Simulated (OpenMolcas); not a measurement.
**BSiN2H5 (SMILES N[SiH]1BN1): a chain of runs**

Aim: a series of 13 runs (HF/ANO-RCC-MB, CASSCF(6,6)/ANO-RCC-VDZP, CASPT2(6,6)/ANO-RCC-VDZP, MC-PDFT[trevPBE](6,6)/ANO-RCC-VDZP, CASPT2[IPEA 0](6,6)/ANO-RCC-VDZP, RASPT2(6,10)/ANO-RCC-VDZP, MC-PDFT[tOPBE](6,6)/ANO-RCC-VDZP) of BH5N2Si. 

The results are computed with OpenMolcas 26.06.

1 further run of the same task is left out (set aside as unsound or not needed).

### 1 The system as given

The species is BSiN2H5 (9 atoms), meant as a singlet with charge 0. As SMILES, `N[SiH]1BN1`. The shape is that of a PBE0-D4/def2-TZVP optimisation. This is one conformer, not always the lowest.

Bond lengths: N1–Si2 1.702 Å, Si2–B3 1.914 Å, Si2–N4 1.755 Å, B3–N4 1.389 Å, N1–H5 1.006 Å, N1–H6 1.005 Å, Si2–H7 1.482 Å, B3–H8 1.190 Å, N4–H9 1.011 Å. Some angles: N1–Si2–B3 127.2°, N1–Si2–N4 121.8°, B3–Si2–N4 44.2°, Si2–B3–N4 61.8°, Si2–N4–B3 74.0°, N1–Si2–H7 105.5°, B3–Si2–H7 127.1°, N4–Si2–H7 113.4°, Si2–N1–H5 122.6°, Si2–N1–H6 123.2°.

### 2 A single-point energy at HF/ANO-RCC-MB (DKH2) (run 1)

File step1.inp:

```
&GATEWAY
 Coord
 9
 bohr
 N     -1.20526732     3.00107406     0.41233824
 Si     0.48925009     0.33164693     1.00249971
 B     -0.44200694    -3.07231673     0.20824782
 N      1.22926684    -1.83605790    -1.39537377
 H     -0.41819639     4.73055141     0.40232269
 H     -2.95137426     2.98066502    -0.33504844
 H      2.72347329     1.17333095     2.46647054
 H     -1.40085398    -5.10679588     0.21618467
 H      2.14294943    -2.28959217    -3.01014474
 Basis
 ANO-RCC-MB
 Group
 NoSym

&SEWARD

&SCF
 PrOrbitals
 1 1

&LOCALISATION
 Occupied
 Freeze
 Pipek-Mezey

&LOCALISATION
 FileOrb
 $Project.LocOrb
 Virtual
 Pipek-Mezey
```

Command:

```sh
export MOLCAS_MEM=1860
pymolcas step1.inp > step1.log
```

The program printed:

```text
--- Start Module: gateway ---
[...]
--- Stop Module: gateway /rc=_RC_ALL_IS_WELL_ ---
[...]
      Basis functions           29
[...]
       Convergence after  10 Iterations
[...]
::    Total SCF energy                               -425.8489247059
[...]
      Total spin, S                                     0.0000000000
[...]
      Total electronic charge=   38.000000
      Total            charge=   -0.000000
[...]
      Dipole Moment (debye):
      Origin of the operator (angstrom)=    0.0680   -0.0495    0.1198
                   X=  4.4085E-01               Y=  1.5047E+00               Z= -1.4519E+00           Total=  2.1369E+00
      Quadrupole Moment (debye*angstrom):
[...]
--- Start Module: localisation ---
[...]
--- Stop Module: localisation /rc=_RC_ALL_IS_WELL_ ---
--- Start Module: localisation ---
[...]
--- Stop Module: localisation /rc=_RC_ALL_IS_WELL_ ---
[...]
```

It took 6.9 s on 1 thread of AMD EPYC 7R43 (Zen 3), shared host; peak memory 0.38 GiB.

### 3 The vertical excitations at CASSCF(6,6)/ANO-RCC-VDZP (DKH2, RICD fitting, 3 states averaged) (run 2)

File step2.inp:

```
&GATEWAY
  Coord
  9
  bohr
  N     -1.20526732     3.00107406     0.41233824
  Si     0.48925009     0.33164693     1.00249971
  B     -0.44200694    -3.07231673     0.20824782
  N      1.22926684    -1.83605790    -1.39537377
  H     -0.41819639     4.73055141     0.40232269
  H     -2.95137426     2.98066502    -0.33504844
  H      2.72347329     1.17333095     2.46647054
  H     -1.40085398    -5.10679588     0.21618467
  H      2.14294943    -2.28959217    -3.01014474
  Basis = ANO-RCC-MB
  Group = NoSym

&SEWARD

&RASSCF
  FileOrb = $CurrDir/step1.LocOrb
  Alter = 5
  1 12 17
  1 15 18
  1 16 19
  1 21 24
  1 22 28
  Spin = 1
  Nactel = 6 0 0
  Inactive = 16
  Ras2 = 6
  CIRoot = 3 3 1
  OrbListing = Nothing
>>> COPY $Project.RunFile RUNFIL1
>>> COPY $Project.RasOrb INPORB

&GATEWAY
  Coord
  9
  bohr
  N     -1.20526732     3.00107406     0.41233824
  Si     0.48925009     0.33164693     1.00249971
  B     -0.44200694    -3.07231673     0.20824782
  N      1.22926684    -1.83605790    -1.39537377
  H     -0.41819639     4.73055141     0.40232269
  H     -2.95137426     2.98066502    -0.33504844
  H      2.72347329     1.17333095     2.46647054
  H     -1.40085398    -5.10679588     0.21618467
  H      2.14294943    -2.28959217    -3.01014474
  Basis = ANO-RCC-VDZP
  Group = NoSym
  RICD

&SEWARD
>>> COPY $Project.RunFile RUNFIL2

&EXPBAS

&RASSCF
  FileOrb = $Project.ExpOrb
  Spin = 1
  Nactel = 6 0 0
  Inactive = 16
  Ras2 = 6
  CIRoot = 3 3 1
  OrbListing = Nothing
```

Command:

```sh
export MOLCAS_MEM=1860
pymolcas step2.inp > step2.log
```

The program printed:

```text
--- Start Module: gateway ---
[...]
      Basis functions           29
[...]
      Number of active orbitals                  6
[...]
      Spin quantum number                      0.0
[...]
      Active orbitals                            6
[...]
      Number of CSFs                           175
[...]
      Number of root(s) required                 3
[...]
      Convergence after 38 iterations
[...]
      printout of CI-coefficients larger than  0.05 for root  1
      energy=    -425.877605
      conf/sym  111111     Coeff  Weight
             1  222000  -0.97010 0.94110
             2  22ud00   0.10468 0.01096
             8  u22d00  -0.08066 0.00651
            10  u2200d  -0.06983 0.00488
            14  220u0d  -0.05077 0.00258
            19  2ud020   0.05671 0.00322
[...]
      Natural orbitals and occupation numbers for root  1
      sym 1:   1.980625   1.982393   1.968728   0.012664   0.031180   0.024409
      Natural orbitals and occupation numbers for root  2
      sym 1:   1.039984   1.986915   1.971054   0.966978   0.025169   0.009900
      Natural orbitals and occupation numbers for root  3
      sym 1:   1.944243   1.967192   1.175325   0.827362   0.046858   0.039020
      ************************************************************************************************************************
      *                                                    Final results                                                     *
[...]
::    RASSCF root number  1 Total energy:   -425.87760459
::    RASSCF root number  2 Total energy:   -425.63967466
::    RASSCF root number  3 Total energy:   -425.57447531
[...]
      Basis functions           85
[...]
      Convergence after 22 iterations
[...]
      Natural orbitals and occupation numbers for root  1
      sym 1:   1.990758   1.982557   1.972179   0.007569   0.028357   0.018580
      Natural orbitals and occupation numbers for root  2
      sym 1:   1.048573   1.985691   1.974501   0.950501   0.022097   0.018637
      Natural orbitals and occupation numbers for root  3
      sym 1:   1.955777   1.980102   1.251324   0.754710   0.033453   0.024634
      ************************************************************************************************************************
      *                                                    Final results                                                     *
[...]
::    RASSCF root number  1 Total energy:   -426.20192371
::    RASSCF root number  2 Total energy:   -425.98930507
::    RASSCF root number  3 Total energy:   -425.91363596
[...]
      Total electronic charge=   38.000000
      Total            charge=   -0.000000
[...]
```

Run time: 33 s. Hardware: 1 thread of AMD EPYC 7R43 (Zen 3), shared host; peak memory 0.38 GiB.

The roots found:

```
excited state  energy (eV)
            1        5.786
            2        7.845
```

Runs 3 to 8 aren't shown in full; the table further down has their settings and results.

### 4 The excited states at CASPT2(6,6)/ANO-RCC-VDZP (DKH2, RICD fitting, ipea shift 0.25 Eh, pt2 variant MS, 3 states averaged) (run 9)

File step9.inp:

```
&gateway
  coord
  9
  bohr
  N     -1.20526732     3.00107406     0.41233824
  Si     0.48925009     0.33164693     1.00249971
  B     -0.44200694    -3.07231673     0.20824782
  N      1.22926684    -1.83605790    -1.39537377
  H     -0.41819639     4.73055141     0.40232269
  H     -2.95137426     2.98066502    -0.33504844
  H      2.72347329     1.17333095     2.46647054
  H     -1.40085398    -5.10679588     0.21618467
  H      2.14294943    -2.28959217    -3.01014474
  basis = ANO-RCC-VDZP
  group = NoSym
  ricd

&seward

&rasscf
  fileorb = $CurrDir/step2.RasOrb
  spin = 1
  nactel = 6 0 0
  inactive = 16
  ras2 = 6
  ciroot = 3 3 1
  orblisting = Nothing

&caspt2
  multistate = all
  imaginary = 0.2
  convergence = 0.0001
```

Command:

```sh
export MOLCAS_MEM=1860
pymolcas step9.inp > step9.log
```

The program printed:

```text
--- Start Module: gateway ---
[...]
--- Stop Module: gateway /rc=_RC_ALL_IS_WELL_ ---
[...]
      Basis functions           85
[...]
--- Start Module: rasscf ---
[...]
      Number of active orbitals                  6
[...]
      Spin quantum number                      0.0
[...]
      Active orbitals                            6
[...]
      Number of CSFs                           175
[...]
      Number of root(s) required                 3
[...]
      Convergence after  4 iterations
[...]
      printout of CI-coefficients larger than  0.05 for root  1
      energy=    -426.201923
      conf/sym  111111     Coeff  Weight
             1  222000  -0.97550 0.95161
             2  22ud00   0.14168 0.02007
            14  220u0d  -0.05148 0.00265
            16  220002   0.06406 0.00410
            31  202020   0.06760 0.00457
[...]
      Natural orbitals and occupation numbers for root  1
      sym 1:   1.990757   1.982558   1.972179   0.007570   0.028357   0.018579
      Natural orbitals and occupation numbers for root  2
      sym 1:   1.048569   1.985691   1.974501   0.950504   0.022097   0.018638
      Natural orbitals and occupation numbers for root  3
      sym 1:   1.955773   1.980096   1.251323   0.754711   0.033456   0.024640
      ************************************************************************************************************************
      *                                                    Final results                                                     *
[...]
::    RASSCF root number  1 Total energy:   -426.20192314
::    RASSCF root number  2 Total energy:   -425.98930549
[...]
      Total electronic charge=   38.000000
      Total            charge=   -0.000000
[...]
      Dipole Moment (debye):
      Origin of the operator (angstrom)=    0.0680   -0.0495    0.1198
                   X=  2.2812E+00               Y=  2.5695E+00               Z= -2.4419E+00           Total=  4.2153E+00
      Quadrupole Moment (debye*angstrom):
[...]
--- Stop Module: rasscf /rc=_RC_ALL_IS_WELL_ ---
[...]
--- Start Module: caspt2 ---
[...]
::    CASPT2 Root  3     Total energy:   -426.44597533
[...]
::    MS-CASPT2 Root  1     Total energy:   -426.72356525
::    MS-CASPT2 Root  2     Total energy:   -426.53087855
::    MS-CASPT2 Root  3     Total energy:   -426.44574789
[...]
--- Stop Module: caspt2 /rc=_RC_ALL_IS_WELL_ ---
[...]
```

Wall time 22 s (1 thread of AMD EPYC 7R43 (Zen 3), shared host); peak memory 0.081 GiB.

The roots found:

```
excited state  energy (eV)
            1        5.243
            2        7.560
```

Runs 10 to 12 aren't shown in full; the table further down has their settings and results.

### 5 Energy and forces at CASSCF(6,6)/ANO-RCC-VDZP (DKH2, RICD fitting, root 2, 3 states averaged) (run 13)

File step13.inp:

```
&GATEWAY
  Coord
  9
  bohr
  N     -1.20526732     3.00107406     0.41233824
  Si     0.48925009     0.33164693     1.00249971
  B     -0.44200694    -3.07231673     0.20824782
  N      1.22926684    -1.83605790    -1.39537377
  H     -0.41819639     4.73055141     0.40232269
  H     -2.95137426     2.98066502    -0.33504844
  H      2.72347329     1.17333095     2.46647054
  H     -1.40085398    -5.10679588     0.21618467
  H      2.14294943    -2.28959217    -3.01014474
  Basis=ANO-RCC-VDZP
  Group=NoSym
  RICD

&SEWARD

&RASSCF
  FileOrb=$CurrDir/step2.RasOrb
  Spin=1
  Nactel=6 0 0
  Inactive=16
  Ras2=6
  CIRoot=3 3 1
  RlxRoot=2
  OrbListing=Nothing

&ALASKA
```

Command:

```sh
export MOLCAS_MEM=1860
pymolcas step13.inp > step13.log
```

The program printed:

```text
--- Start Module: gateway ---
[...]
--- Stop Module: gateway /rc=_RC_ALL_IS_WELL_ ---
[...]
      Basis functions           85
[...]
      Number of active orbitals                  6
[...]
      Spin quantum number                      0.0
[...]
      Active orbitals                            6
[...]
      Number of CSFs                           175
[...]
      Number of root(s) required                 3
[...]
      Convergence after  4 iterations
[...]
      printout of CI-coefficients larger than  0.05 for root  1
      energy=    -426.201923
      conf/sym  111111     Coeff  Weight
             1  222000  -0.97550 0.95161
             2  22ud00   0.14168 0.02007
            14  220u0d  -0.05148 0.00265
            16  220002   0.06406 0.00410
            31  202020   0.06760 0.00457
[...]
      Natural orbitals and occupation numbers for root  1
      sym 1:   1.990757   1.982558   1.972179   0.007570   0.028357   0.018579
      Natural orbitals and occupation numbers for root  2
      sym 1:   1.048569   1.985691   1.974501   0.950504   0.022097   0.018638
      Natural orbitals and occupation numbers for root  3
      sym 1:   1.955773   1.980096   1.251323   0.754711   0.033456   0.024640
      ************************************************************************************************************************
      *                                                    Final results                                                     *
[...]
::    RASSCF root number  1 Total energy:   -426.20192314
::    RASSCF root number  2 Total energy:   -425.98930549
::    RASSCF root number  3 Total energy:   -425.91363611
[...]
      Total electronic charge=   38.000000
      Total            charge=   -0.000000
[...]
--- Start Module: mclr ---
[...]
      Dipole Moment (debye):
      Origin of the operator (angstrom)=    0.0680   -0.0495    0.1198
                   X=  8.2883E-01               Y=  3.8541E+00               Z= -4.9859E-01           Total=  3.9736E+00
      Quadrupole Moment (debye*angstrom):
[...]
--- Stop Module: mclr /rc=_RC_ALL_IS_WELL_ ---
[...]
--- Start Module: alaska ---
[...]
--- Stop Module: alaska /rc=_RC_ALL_IS_WELL_ ---
[...]
```

Wall time 18 s (1 thread of AMD EPYC 7R43 (Zen 3), shared host); peak memory 0.081 GiB.

The roots found:

```csv
excited state,energy (eV)
1,5.786
2,7.845
```

### 6 The series

| run | level | swaps | integral approximation | partner | energy (Eh) | dipole moment (D) of the reference | wall time |
| --- | --- | --- | --- | --- | --- | --- | --- |
| 1 | HF/ANO-RCC-MB (DKH2) | – | none | base | -425.848925 | 2.14 | 6.9 s |
| 2 | CASSCF(6,6)/ANO-RCC-VDZP (DKH2, RICD fitting, 3 states averaged) | 5 | RICD | base | -426.201924 | 1.82 | 33 s |
| 3 | CASPT2(6,6)/ANO-RCC-VDZP (DKH2, RICD fitting, ipea shift 0.25 Eh, pt2 variant XDW, 3 states averaged, weight exponent 50) | 0 | RICD | triplet | -426.561630 | 3.00 | 37 s |
| 4 | MC-PDFT[trevPBE](6,6)/ANO-RCC-VDZP (DKH2, RICD fitting, 3 states averaged) | 0 | RICD | base | -427.485945 | 1.82 | 37 s |
| 5 | CASPT2[IPEA 0](6,6)/ANO-RCC-VDZP (DKH2, RICD fitting, ipea shift 0 Eh, pt2 variant RMS, 3 states averaged) | 0 | RICD | base | -426.724068 | 1.82 | 23 s |
| 6 | RASPT2(6,10)/ANO-RCC-VDZP (DKH2, RICD fitting, ipea shift 0.25 Eh, pt2 variant SS, 3 states averaged) | 0 | RICD | base | not converged | – | 8.8 min |
| 7 | CASSCF(6,6)/ANO-RCC-VDZP (DKH2, RICD fitting, 3 states averaged) | 0 | RICD | base | -426.201923 | 1.82 | 15 s |
| 8 | MC-PDFT[tOPBE](6,6)/ANO-RCC-VDZP (DKH2, RICD fitting, hybrid share 0.25, 3 states averaged) | 0 | RICD | base | -427.162769 | – | 20 s |
| 9 | CASPT2(6,6)/ANO-RCC-VDZP (DKH2, RICD fitting, ipea shift 0.25 Eh, pt2 variant MS, 3 states averaged) | 0 | RICD | base | -426.723565 | 1.82 | 22 s |
| 10 | CASPT2(6,6)/ANO-RCC-VDZP (DKH2, RICD fitting, ipea shift 0.25 Eh, pt2 variant XMS, real shift 0.1 Eh, 3 states averaged) | 0 | RICD | base | -426.730084 | 1.82 | 23 s |
| 11 | CASPT2(6,6)/ANO-RCC-VDZP (DKH2, RICD fitting, ipea shift 0.25 Eh, pt2 variant MS, 3 states averaged, second multiplicity 3) | 0 | RICD | base | -426.723565 | – | 38 s |
| 12 | CASPT2[IPEA 0](6,6)/ANO-RCC-VDZP (DKH2, RICD fitting, ipea shift 0 Eh, pt2 variant RMS, real shift 0.3 Eh, 3 states averaged) | 0 | RICD | base | -426.718803 | 1.82 | 14 s |
| 13 | CASSCF(6,6)/ANO-RCC-VDZP (DKH2, RICD fitting, root 2, 3 states averaged) | 0 | RICD | base | -425.989305 | – | 18 s |

### 7 Summary of results

| quantity | value |
| --- | --- |
| run 13, CASSCF(6,6)/ANO-RCC-VDZP: energy of root 2 | -425.98931 Eh |
| run 13, CASSCF(6,6)/ANO-RCC-VDZP: largest force on an atom | 4.921 eV/Å |
| run 13, CASSCF(6,6)/ANO-RCC-VDZP: lowest excitation energy within this active space | 5.79 eV |

**Reading.** In run 1 the basis is minimal, so the values are rough. All runs together took 14 min, the longest 8.8 min. 1 of the 13 runs did not end normally.
